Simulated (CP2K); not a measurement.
**PM6 run of CH5BClFSi (SMILES BC[SiH](F)Cl)**

What is the vertical singlet–triplet gap of CH5BClFSi at PM6? 

The results are computed with CP2K 2026.2.

2 further runs of the same task are left out: 2 set aside as unsound or not needed.

## (1) The system as given

CH5BClFSi: 10 atoms, total charge 0, spin state singlet. As SMILES, `BC[SiH](F)Cl`. The coordinates come from a GFN2-xTB relaxation. This is one conformer, not always the lowest.

Bond lengths: B1–C2 1.555 Å, C2–Si3 1.902 Å, Si3–F4 1.617 Å, Si3–Cl5 2.000 Å, B1–H6 1.169 Å, B1–H7 1.170 Å, C2–H8 1.092 Å, C2–H9 1.090 Å, Si3–H10 1.451 Å. Some angles: B1–C2–Si3 110.1°, C2–Si3–F4 106.2°, C2–Si3–Cl5 112.7°, F4–Si3–Cl5 106.4°, B1–C2–H8 113.2°, B1–C2–H9 112.7°, Si3–C2–H8 106.9°, Si3–C2–H9 106.0°, C2–B1–H6 120.6°, C2–B1–H7 119.7°.

## (2) Energy and forces at PM6

Contents of molecule.xyz:

```xyz
10

B     -0.575210     0.930900     1.175390
C     -0.408660    -0.466330     0.514210
Si     0.707050    -0.332820    -1.020110
F      0.774590    -1.816520    -1.658310
Cl    -0.062720     0.855080    -2.433350
H     -1.484340     1.613830     0.901910
H      0.231390     1.315370     1.931400
H     -1.353910    -0.899400     0.181540
H      0.072670    -1.189690     1.172850
H      2.099140    -0.010420    -0.765520
```

Contents of gas.inp:

```
&GLOBAL
  PROJECT gas
  RUN_TYPE ENERGY_FORCE
  PRINT_LEVEL MEDIUM
&END GLOBAL

&FORCE_EVAL
  METHOD QUICKSTEP
  &DFT
    &QS
      METHOD PM6
      EPS_DEFAULT 1.0E-10
      &SE
        &COULOMB
          CUTOFF [angstrom] 50
          RC_RANGE [angstrom] 0
        &END COULOMB
        &EXCHANGE
          CUTOFF [angstrom] 50
          RC_RANGE [angstrom] 0
        &END EXCHANGE
      &END SE
    &END QS
    &POISSON
      PERIODIC NONE
      POISSON_SOLVER ANALYTIC
    &END POISSON
    &SCF
      SCF_GUESS ATOMIC
      EPS_SCF 1.0E-06
      MAX_SCF 80
      ADDED_MOS 8
      &DIAGONALIZATION
        ALGORITHM STANDARD
      &END DIAGONALIZATION
      &MIXING
        METHOD DIRECT_P_MIXING
        ALPHA 0.4
      &END MIXING
    &END SCF
    &PRINT
      &MOMENTS
        PERIODIC F
        REFERENCE COM
        MAX_MOMENT 1
      &END MOMENTS
      &MO ON
        ENERGIES T
        OCCUPATION_NUMBERS T
        NDIGITS 6
        &EACH
          QS_SCF 0
        &END EACH
        ADD_LAST NUMERIC
      &END MO
      &HIRSHFELD OFF
      &END HIRSHFELD
    &END PRINT
  &END DFT
  &SUBSYS
    &CELL
      ABC 19.6 19.4 20.4
      PERIODIC NONE
    &END CELL
    &TOPOLOGY
      COORD_FILE_NAME molecule.xyz
      COORD_FILE_FORMAT XYZ
      &CENTER_COORDINATES
      &END CENTER_COORDINATES
    &END TOPOLOGY
  &END SUBSYS
  &PRINT
    &FORCES ON
    &END FORCES
  &END PRINT
&END FORCE_EVAL
```

On the command line:

```console
OMP_NUM_THREADS=1 cp2k.psmp -i gas.inp -o gas.out
```

Log:

```text
CP2K| version string:                                       CP2K version 2026.2
[...]
 GLOBAL| Method name                                                        CP2K
[...]
 GLOBAL| Run type                                                   ENERGY_FORCE
[...]
                             - Atoms:                                         10
[...]
                             - Spherical basis functions:                     35
[...]
 Number of electrons:                                                         30
[...]
     1 P_Mix/Diag. 0.40E+00    0.0     0.75888054       -32.8825981589 -3.29E+01
[...]
    17 DIIS/Diag.  0.96E-07    0.0     0.00000028       -38.4886169292 -8.43E-12
  *** SCF run converged in    17 steps ***
  Core-core repulsion energy [eV]:                           1818.15235064667036
  Core Hamiltonian energy [eV]:                             -1697.00008262514120
  Two-electron integral energy [eV]:                        -2336.96159477764195
  Electronic energy [eV]:                                   -2865.48088001396218
  Total energy [eV]:                                        -1047.32852936729182
  Atomic reference energy [eV]:                              1041.83657109834644
  Heat of formation [kcal/mol]:                              -126.64757638606841
[...]
 SE_DIPOLE| Moment [Debye]         -0.12435915      -0.40324900      -1.18431787
 SE_DIPOLE| Derivative [a.u.]       0.00000000       0.00000000       0.00000000
 ENERGY| Total FORCE_EVAL ( QS ) energy [hartree]            -38.488616929158901
 FORCES| Atomic forces [hartree/bohr]
 FORCES|   Atom     x               y               z               |f|
 FORCES|      1 -2.87925403E-04 -4.21732187E-03  1.67357780E-04   4.23045073E-03
 FORCES|      2  1.83293711E-02  1.09758567E-02 -2.52473783E-02   3.30736358E-02
 FORCES|      3 -8.12755805E-03 -2.04523879E-02  1.24008530E-02   2.52614038E-02
 FORCES|      4 -1.44686069E-03  1.41367295E-02  4.77834033E-03   1.49924335E-02
 FORCES|      5 -1.60827146E-04  1.38316703E-03 -1.57323292E-03   2.10097078E-03
 FORCES|      6 -7.25534335E-03  2.82579915E-03 -3.04340956E-03   8.35987379E-03
 FORCES|      7  6.01247600E-03  9.33132822E-04  5.31053482E-03   8.07603768E-03
 FORCES|      8 -8.86195007E-03 -1.53457447E-03 -1.13422394E-03   9.06507263E-03
 FORCES|      9  5.06545180E-03 -5.23979088E-03  7.65377740E-03   1.05685628E-02
 FORCES|     10 -3.26683416E-03  1.18938990E-03  6.87381403E-04   3.54391690E-03
 FORCES| Sum     1.66533454E-16  1.11022302E-15 -9.78384040E-16
 FORCES| Total atomic force                                       1.48914871E-15
[...]
```

Wall time 0.42 s (1 thread of Arm Neoverse N1, shared host); peak memory 0.14 GiB.

## (3) The triplet, same level

molecule.xyz is that of step 2.

Contents of qs.inp:

```
&GLOBAL
 PROJECT_NAME qs
 RUN_TYPE ENERGY_FORCE
 PRINT_LEVEL MEDIUM
&END

&FORCE_EVAL
 METHOD QS
 &DFT
  MULTIPLICITY 3
  LSD T
  &QS
   METHOD PM6
   EPS_DEFAULT 1.0E-10
   &SE
    &COULOMB
     CUTOFF [angstrom] 50
     RC_RANGE [angstrom] 0
    &END
    &EXCHANGE
     CUTOFF [angstrom] 50
     RC_RANGE [angstrom] 0
    &END
   &END
  &END
  &POISSON
   PERIODIC NONE
   POISSON_SOLVER ANALYTIC
  &END
  &SCF
   SCF_GUESS ATOMIC
   EPS_SCF 1.0E-06
   MAX_SCF 100
   ADDED_MOS 2
   &DIAGONALIZATION
    ALGORITHM STANDARD
   &END
   &MIXING
    METHOD DIRECT_P_MIXING
    ALPHA 0.4
   &END
  &END
  &PRINT
   &MOMENTS
    PERIODIC F
    REFERENCE COM
    MAX_MOMENT 1
   &END
   &MO ON
    ENERGIES T
    OCCUPATION_NUMBERS T
    NDIGITS 6
    &EACH
     QS_SCF 0
    &END
    ADD_LAST NUMERIC
   &END
   &HIRSHFELD OFF
   &END
  &END
 &END
 &SUBSYS
  &CELL
   ABC 19.6 19.4 20.4
   PERIODIC NONE
  &END
  &TOPOLOGY
   COORD_FILE_NAME molecule.xyz
   COORD_FILE_FORMAT XYZ
   &CENTER_COORDINATES
   &END
  &END
 &END
 &PRINT
  &FORCES ON
  &END
 &END
&END
```

On the command line:

```console
OMP_NUM_THREADS=1 cp2k.psmp -i qs.inp -o qs.out
```

Log:

```text
CP2K| version string:                                       CP2K version 2026.2
[...]
 GLOBAL| Method name                                                        CP2K
[...]
 GLOBAL| Run type                                                   ENERGY_FORCE
[...]
                             - Atoms:                                         10
[...]
                             - Spherical basis functions:                     35
[...]
 Number of electrons:                                                         16
[...]
     1 P_Mix/Diag. 0.40E+00    0.0     0.41552613       -32.8825981589 -3.29E+01
[...]
    41 DIIS/Diag.  0.10E-06    0.0     0.00000097       -38.3286660310 -1.85E-12
  *** SCF run converged in    41 steps ***
  Core-core repulsion energy [eV]:                           1818.15235064667036
  Core Hamiltonian energy [eV]:                             -1695.50669099581319
  Two-electron integral energy [eV]:                        -2331.24340745863674
  Electronic energy [eV]:                                   -2861.12839472513133
  Total energy [eV]:                                        -1042.97604407846120
  Atomic reference energy [eV]:                              1041.83657109834644
  Heat of formation [kcal/mol]:                               -26.27687324300142
[...]
 SE_DIPOLE| Moment [Debye]          0.16141944      -1.08445915      -1.73416403
 SE_DIPOLE| Derivative [a.u.]       0.00000000       0.00000000       0.00000000
 ENERGY| Total FORCE_EVAL ( QS ) energy [hartree]            -38.328666030970510
 FORCES| Atomic forces [hartree/bohr]
 FORCES|   Atom     x               y               z               |f|
 FORCES|      1  9.69634271E-03 -8.50861282E-02 -3.26721854E-02   9.16577328E-02
 FORCES|      2  2.38738880E-02  3.38855686E-02 -2.44931869E-02   4.81467599E-02
 FORCES|      3 -5.94398820E-03 -1.71694177E-02  9.34787851E-03   2.04328836E-02
 FORCES|      4 -1.71364394E-03  1.43139908E-02  5.24098878E-03   1.53393243E-02
 FORCES|      5 -9.96601829E-04  1.93881033E-03 -2.35239177E-03   3.20717130E-03
 FORCES|      6 -1.35929657E-02  3.26195267E-02  8.04479811E-03   3.62425304E-02
 FORCES|      7  5.81727404E-03  3.08618886E-02  1.85326173E-02   3.64658024E-02
 FORCES|      8 -1.35406593E-02 -4.63234692E-03  2.44408727E-03   1.45183213E-02
 FORCES|      9 -8.05963080E-04 -8.00874917E-03  1.44757160E-02   1.65630913E-02
 FORCES|     10 -2.79368269E-03  1.27685701E-03  1.43167817E-03   3.38891269E-03
 FORCES| Sum     1.11022302E-16 -3.33066907E-16 -9.71445147E-16
 FORCES| Total atomic force                                       1.03294007E-15
[...]
```

Wall time 0.54 s (1 thread of Arm Neoverse N1, shared host); peak memory 0.14 GiB.

## (4) Summary of results

Level: PM6.

| quantity | value |
| --- | --- |
| singlet: total energy | -38.48862 Eh |
| singlet: dipole moment | 1.26 D |
| singlet: HOMO energy | -10.77 eV |
| singlet: LUMO energy | -0.27 eV |
| singlet: HOMO–LUMO gap | 10.50 eV |
| singlet: heat of formation at this unrelaxed shape | -126.6 kcal/mol |
| singlet: largest force on an atom | 1.701 eV/Å |
| triplet: total energy | -38.32867 Eh |
| triplet: dipole moment | 2.05 D |
| triplet: HOMO energy (highest over α and β) | -6.72 eV |
| triplet: LUMO energy (lowest over α and β) | -4.42 eV |
| triplet: heat of formation at this unrelaxed shape | -26.3 kcal/mol |
| triplet: largest force on an atom | 4.713 eV/Å |
| vertical energy of the triplet above the singlet | 4.352 eV |

In words: At this shape the triplet lies 4.35 eV (420 kJ/mol) above the singlet. The largest force (singlet) is 1.70 eV/Å: the shape isn't a stationary point for this species at this level.
